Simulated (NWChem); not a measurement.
# CH5FSiZn (SMILES FC[SiH2][ZnH]) at 3 levels

We compute a comparison of 3 runs (HF/3-21G, B3LYP/6-31G*) of CH5FSiZn. 

The results are computed with NWChem 7.3.0.

3 further runs of the same task are left out: 1 for a known fault of the program, 2 that didn't finish.

## (1) Starting point

CH5FSiZn: 9 atoms, total charge 0, spin state singlet. As SMILES, `FC[SiH2][ZnH]`. Geometry: relaxed at PBE0-D4/def2-TZVP. This is one conformer, not always the lowest.

Bond lengths: F1–C2 1.396 Å, C2–Si3 1.909 Å, Si3–Zn4 2.383 Å, C2–H5 1.095 Å, C2–H6 1.094 Å, Si3–H7 1.494 Å, Si3–H8 1.493 Å, Zn4–H9 1.555 Å. Some angles: F1–C2–Si3 110.1°, C2–Si3–Zn4 109.8°, F1–C2–H5 107.9°, F1–C2–H6 107.7°, Si3–C2–H5 111.0°, Si3–C2–H6 112.2°, C2–Si3–H7 106.0°, C2–Si3–H8 108.3°, Zn4–Si3–H7 113.9°, Zn4–Si3–H8 112.1°.

## (2) Energy and forces at HF/3-21G (run 1)

run.nw reads:

```
start run
title "CH5FSiZn gradient"
memory total 2200 mb
geometry units angstroms noautosym nocenter noautoz
  F        0.106200       1.734000      -0.965700
  C        1.005400       0.796200      -0.454000
  Si       0.094500      -0.831400      -0.048400
  Zn      -1.981800      -0.352400       1.019200
  H        1.462100       1.224100       0.444300
  H        1.795000       0.652800      -1.197700
  H        1.036000      -1.633400       0.789900
  H       -0.090800      -1.593300      -1.318900
  H       -3.338200      -0.042800       1.714300
end
basis "ao basis" spherical bse
  * library 3-21G
end
scf
  singlet
  rhf
  thresh 1e-08
  maxiter 80
  print low
end
task scf gradient
```

Run with:

```bash
$ nwchem run.nw > run.out
```

What it wrote:

```text
[...]
  functions       =    68
[...]
  wavefunction    = RHF
[...]
         Total SCF energy =  -2195.789489527717
      One-electron energy =  -3650.754358767879
      Two-electron energy =   1162.284040126064
 Nuclear repulsion energy =    292.680829114098
        Time for solution =      5.3s
[...]
                         RHF ENERGY GRADIENTS
    atom               coordinates                        gradient
                 x          y          z           x          y          z
   1 F       0.200689   3.276785  -1.824908    0.018304  -0.013190   0.007865
   2 C       1.899931   1.504600  -0.857936   -0.032258   0.000932  -0.004665
   3 Si      0.178579  -1.571118  -0.091463    0.000108   0.011979  -0.000035
   4 Zn     -3.745059  -0.665939   1.926009    0.006911  -0.002326  -0.002693
   5 H       2.762968   2.313214   0.839605    0.001714   0.004009   0.006111
   6 H       3.392058   1.233613  -2.263325    0.004548  -0.000938  -0.006314
   7 H       1.957756  -3.086678   1.492695   -0.001675   0.000581  -0.000384
   8 H      -0.171587  -3.010900  -2.492360   -0.000643  -0.000408   0.001749
   9 H      -6.308283  -0.080880   3.239557    0.002993  -0.000639  -0.001634
 Task  times  cpu:        8.4s     wall:        8.4s
[...]
```

Run time: 9 s. Hardware: 1 thread of Intel Xeon Platinum 8375C at 2.90GHz (Ice Lake), shared host; peak memory 0.1 GiB.

## (3) Energy and gradient at B3LYP/6-31G(d) (spherical functions) (run 2)

ch5fsizn.nw reads:

```
START ch5fsizn
TITLE "CH5FSiZn gradient"
memory total 2200 mb
charge 0

GEOMETRY units angstroms noautosym nocenter noautoz
  F        0.106200       1.734000      -0.965700
  C        1.005400       0.796200      -0.454000
  Si       0.094500      -0.831400      -0.048400
  Zn      -1.981800      -0.352400       1.019200
  H        1.462100       1.224100       0.444300
  H        1.795000       0.652800      -1.197700
  H        1.036000      -1.633400       0.789900
  H       -0.090800      -1.593300      -1.318900
  H       -3.338200      -0.042800       1.714300
END

BASIS spherical bse
  * library 6-31G*
END

DFT
  xc b3lyp
  grid fine
  convergence energy 1e-08
  iterations 100
  mulliken
END

TASK dft gradient
```

Run with:

```bash
$ nwchem ch5fsizn.nw > ch5fsizn.out
```

What it wrote:

```text
[...]
          Wavefunction type:  closed shell.
          No. of atoms     :     9
          No. of electrons :    64
[...]
          Charge           :     0
          Spin multiplicity:     1
[...]
          AO basis - number of functions:    90
[...]
              XC Information
              --------------
                         B3LYP Method XC Potential
                     Hartree-Fock (Exact) Exchange  0.200
                        Slater Exchange Functional  0.800 local
                    Becke 1988 Exchange Functional  0.720 non-local
              Lee-Yang-Parr Correlation Functional  0.810
                  VWN I RPA Correlation Functional  0.190 local
[...]
 d= 0,ls=0.0,diis     1  -2209.4529219421 -2.50D+03  1.16D-02  4.38D-01     4.5
[...]
 d= 0,ls=0.0,diis     8  -2209.5143430341 -4.55D-09  4.61D-06  1.97D-07    27.2
         Total DFT energy =    -2209.514343034118
      One electron energy =    -3661.274555355357
           Coulomb energy =     1269.041310322179
    Exchange-Corr. energy =     -109.961927115039
 Nuclear repulsion energy =      292.680829114098
[...]
      Total Density - Mulliken Population Analysis
     ---------------------------------------------
    Atom       Charge   Shell Charges
 -----------   ------   -------------------------------------------------------
    1 F    9     9.34   2.00  0.93  3.31  1.04  2.05  0.02
    2 C    6     6.11   2.00  0.68  2.00  0.57  0.80  0.06
    3 Si  14    13.82   2.00  2.00  5.96  1.02  1.94  0.26  0.52  0.13
    4 Zn  30    29.81   2.00  2.00  6.00  2.00  6.00  0.96  0.62  0.21  0.14  6.77  3.12  0.00
    5 H    1     0.86   0.53  0.32
    6 H    1     0.85   0.53  0.31
    7 H    1     1.07   0.51  0.56
    8 H    1     1.06   0.51  0.56
    9 H    1     1.08   0.49  0.59
[...]
  wavefunction    = closed shell
[...]
```

Wall time 53 s (1 thread of Intel Xeon Platinum 8375C at 2.90GHz (Ice Lake), shared host); peak memory 0.13 GiB.

## (4) Energy and gradient at B3LYP/6-31G(d) (Cartesian functions) (run 3)

ch5fsizn.xyz reads:

```xyz
9

F      0.106200     1.734000    -0.965700
C      1.005400     0.796200    -0.454000
Si     0.094500    -0.831400    -0.048400
Zn    -1.981800    -0.352400     1.019200
H      1.462100     1.224100     0.444300
H      1.795000     0.652800    -1.197700
H      1.036000    -1.633400     0.789900
H     -0.090800    -1.593300    -1.318900
H     -3.338200    -0.042800     1.714300
```

run.py reads:

```python
from ase.io import read
from ase.calculators.nwchem import NWChem

atoms = read('ch5fsizn.xyz')

calc = NWChem(
    label='ch5fsizn',
    theory='dft',
    memory='2200 mb',
    basis='6-31G*',
    dft={'xc': 'b3lyp', 'mult': '1', 'grid': 'fine', 'convergence': 'energy 1e-08', 'iterations': '100', 'mulliken': None},
)
atoms.calc = calc

forces = atoms.get_forces()
print(f"energy = {atoms.get_potential_energy():.6f} eV")
print("forces (eV/A):")
for s, f in zip(atoms.symbols, forces):
    print(f"{s:2s} {f[0]:10.5f} {f[1]:10.5f} {f[2]:10.5f}")
print("dipole (e A):", atoms.get_dipole_moment().round(4))
```

Run with:

```bash
$ export ASE_NWCHEM_COMMAND="nwchem PREFIX.nwi > PREFIX.nwo"
$ python run.py
```

What it wrote:

```text
energy = -60124.231014 eV
forces (eV/A):
F    -0.29316    0.23474   -0.14599
C     0.17782   -0.04232    0.03363
Si   -0.57048   -0.04350    0.30864
Zn    0.26287   -0.05286   -0.15000
H     0.10048    0.01286    0.09122
H     0.12033   -0.01954   -0.04278
H     0.03636   -0.04520    0.02751
H     0.00149   -0.00602   -0.04047
H     0.16424   -0.03816   -0.08181
dipole (e A): [ 0.1962 -0.1608  0.1301]
```

The calculator wrote ch5fsizn.nwi:

```
title "ch5fsizn"

permanent_dir ch5fsizn

scratch_dir ch5fsizn

start ch5fsizn

geometry units angstrom nocenter noautosym noautoz
  F  1.0620000000000000e-01 1.7340000000000000e+00 -9.6570000000000000e-01
  C  1.0054000000000001e+00 7.9620000000000002e-01 -4.5400000000000001e-01
  Si 9.4500000000000001e-02 -8.3140000000000003e-01 -4.8399999999999999e-02
  Zn -1.9818000000000000e+00 -3.5239999999999999e-01 1.0192000000000001e+00
  H  1.4621000000000000e+00 1.2241000000000000e+00 4.4429999999999997e-01
  H  1.7949999999999999e+00 6.5280000000000005e-01 -1.1977000000000000e+00
  H  1.0360000000000000e+00 -1.6334000000000000e+00 7.8990000000000005e-01
  H  -9.0800000000000006e-02 -1.5932999999999999e+00 -1.3189000000000000e+00
  H  -3.3382000000000001e+00 -4.2799999999999998e-02 1.7142999999999999e+00
end

memory 2200 mb

basis noprint
   * library 6-31G*
end

dft
  xc b3lyp
  mult 1
  grid fine
  convergence energy 1e-08
  iterations 100
  mulliken
end

task dft gradient
```

ch5fsizn.nwo:

```text
Northwest Computational Chemistry Package (NWChem) 7.3.0
             --------------------------------------------------------

           Job information
           ---------------

    nwchem branch   = 7.3.0
    use scalapack   = T
    input           = ch5fsizn.nwi
    prefix          = ch5fsizn.
    data base       = ch5fsizn/ch5fsizn.db
    status          = startup
    nproc           =        1

           Memory information
           ------------------

[... 5 lines left out ...]
    hardfail = no
[... 109 lines left out ...]
  convergence criterion.
[... 44 lines left out ...]
          Spatial weights used:  Erf1
[... 32 lines left out ...]
 1-e energy   =   -3661.085463
[... 48 lines left out ...]
           Coulomb energy =     1269.093689502138
[... 785 lines left out ...]
          Convergence on density requested:  1.00D-05
[... 30 lines left out ...]
          total energy or number of iterations.
[... 36 lines left out ...]
                 ----------------------------------------
                 |  Time  |  1-e(secs)   |  2-e(secs)   |
                 ----------------------------------------
                 |  CPU   |       0.01   |      18.68   |
                 ----------------------------------------
                 |  WALL  |       0.01   |      18.68   |
                 ----------------------------------------

 Task  times  cpu:       63.5s     wall:       63.5s
 Total times  cpu:       63.5s     wall:       63.5s
```

Wall time 65 s (1 thread of Intel Xeon Platinum 8375C at 2.90GHz (Ice Lake), shared host); peak memory 0.13 GiB.

## (5) All runs side by side

| run | level | iteration cap | module | energy (Eh) | largest force (eV/Å) | wall time |
| --- | --- | --- | --- | --- | --- | --- |
| 1 | HF/3-21G | 80 | scf | -2195.789490 | 1.677 | 9 s |
| 2 | B3LYP/6-31G* (spherical functions) | 100 | dft | -2209.514343 | 0.518 | 53 s |
| 3 | B3LYP/6-31G* (Cartesian functions) | 100 | dft | -2209.524754 | 0.650 | 65 s |

## (6) Outcome

| quantity | value |
| --- | --- |
| run 3: total energy | -2209.52475 Eh |
| run 3: dipole moment | 1.37 D |
| run 3: HOMO energy | -6.94 eV |
| run 3: LUMO energy | -1.21 eV |
| run 3: HOMO–LUMO gap | 5.73 eV |
| run 3: largest force on an atom | 0.650 eV/Å |

All runs together took 2.1 min, the longest 65 s.
